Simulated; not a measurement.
# Ionisation of Ra²⁺: one atom, several choices of relativity

The task here is to estimate one member of a computed series from the others.

Program: a radial shooting solver on a logarithmic mesh, Libxc functionals. Level of theory: Kohn-Sham, LDA (Slater exchange, Perdew-Wang correlation), spin-unpolarised, spherical densities. These are calculated values, not measurements, unless marked.

## The system

| Property | Result |
| --- | --- |
| element | radium (Z = 88) |
| charge | +2 |
| electrons | 86 |
| configuration | [Rn] |
| ion | Ra³⁺, [Hg] 6p5 |
| choices | non-relativistic; scalar-relativistic; Dirac, 2j+1 shares; Dirac, low j first; scalar-relativistic, finite nucleus; Dirac, 2j+1 shares, finite nucleus; Dirac, c × 1.25; Dirac, c × 3 |

Set-up of the first run:

Input:

```text
Z 88
configuration [Rn]
relativity non-relativistic
functional lda,pw
spin unpolarised
nucleus point
```

Among the steps run: non-relativistic: Ra²⁺.

One of the session's tables, all rows but one given; the rest of the session is left out.

It belongs to the step «non-relativistic: Ra²⁺». Sizes of the orbitals, from the radial functions (bohr):

```
level     <r>  outermost maximum (interpolated)  90 % within  nodes
   4p  0.3889                             0.366        0.560      2
   4d  0.3876                             0.354        0.573      1
   4f  0.3806                             0.304        0.592      0
   5s  0.8205                             0.772         1.16      4
   5p  0.8625                             0.801         1.23      3
   5d  0.9850                             0.878         1.44      2
   6s       ?                                 ?            ?      ?
   6p   2.114                              1.88         3.04      4
```

Q: Estimate the row for 6s from the others.

As computed: <r>: 1.867; outermost maximum (interpolated): 1.70; 90 % within: 2.66; nodes: 5. In the column «<r>» it lies between 5d (0.9850) and 6p (2.114).

Caveats from the session: Spin polarisation and multiplet splitting of open shells are left out at every level.

Time and hardware: 16 timed runs behind this took 0.15 to 0.25 s of wall time each (median 0.23 s), on one thread (processor not recorded).
